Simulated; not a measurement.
What does this script print? It uses the program's Python interface.

Script `c5h9b.py`:
```python
'''Single point of C5H9B in a Gaussian basis.'''

from pathlib import Path

import dft as az


def main() -> None:
    geometry_ang = [
        ('B', (1.8716, 0.0613, 0.6458)),
        ('C', (0.5574, -0.0073, -0.2726)),
        ('C', (-0.2972, -1.2652, -0.3118)),
        ('C', (-1.4765, -0.4923, 0.2457)),
        ('C', (-0.6353, 0.7732, 0.3177)),
        ('C', (0.0345, 1.238, -0.9589)),
        ('H', (1.9381, 0.7896, 1.5744)),
        ('H', (2.8062, -0.6057, 0.3707)),
        ('H', (0.0585, -2.0601, 0.3802)),
        ('H', (-0.4699, -1.6194, -1.3512)),
        ('H', (-2.314, -0.3994, -0.4795)),
        ('H', (-1.786, -0.8459, 1.2529)),
        ('H', (-0.3894, 1.2309, 1.3017)),
        ('H', (-0.554, 1.0525, -1.8827)),
        ('H', (0.6559, 2.1498, -0.8324)),
    ]
    c5h9b = az.Crystal.molecule()
    for symbol, xyz in geometry_ang:
        c5h9b = c5h9b.atom(symbol, xyz)

    calculation = c5h9b.calculation()
    calculation = calculation.basis(gaussian='6-31G*')
    calculation = calculation.correlation('mp2').orbitals()
    result = calculation.run(runs_dir='c5h9b_runs')
    data = result.report

    print(f'E = {data["free_energy_ev"]:.6f} eV = {data["free_energy_ev"] / 27.211386246:.7f} Ha')
    print('converged:', data['converged'], ' doubts:', data['published_state_doubts'] or 'none')

    print('correlation energy', round(data['free_energy_ev'] - data['reference_energy_ev'], 5), 'eV')
    cluster = data['correlation'].get('coupled_cluster')
    if cluster:
        print('cycles', cluster['cycles'], ' T1 diagnostic', round(cluster['t1_diagnostic'], 4), ' largest double', round(cluster['largest_double'], 4))

    state = data['mean_field']['state']
    print(f'mean field: {state["energy"]["hartree"]:.7f} Ha, <S^2> = {abs(state["spin_squared"]):.4f}, stability: {state.get("stability", {}).get("kind")}')

    lines = Path(data['orbitals_path']).read_text().splitlines()
    field_of = lambda key: [line.split('=')[1].strip() for line in lines if line.startswith(key)]
    orbitals = [(27.211386 * float(e), s, float(n)) for e, s, n in zip(field_of('Ene='), field_of('Spin='), field_of('Occup='))]
    homo = max(e for e, _, n in orbitals if n > 0.5)
    lumo = min(e for e, _, n in orbitals if n < 0.5)
    print(f'HOMO {homo:.3f} eV, LUMO {lumo:.3f} eV, gap {lumo - homo:.3f} eV')


if __name__ == '__main__':
    main()
```

```console
$ python c5h9b.py
E = -5982.981021 eV = -219.8704971 Ha
converged: True  doubts: none
correlation energy -19.75731 eV
mean field: -219.1444295 Ha, <S^2> = 0.0000, stability: minimum
HOMO -8.994 eV, LUMO 2.906 eV, gap 11.900 eV
```

Total energies depend on the basis set; only differences at equal settings carry meaning. The geometry is a force-field or estimated start, not a minimum of this method, and the basis set is short of its limit. Levels such as HOMO and LUMO are orbital energies: in Hartree-Fock the gap is too wide and the LUMO hangs on the basis. Inner cores stay frozen, so this is valence correlation. S² is that of the Hartree-Fock reference. It ran for 4 s on 1 thread of Arm Neoverse N1 (shared host), peak memory 0.26 GiB.
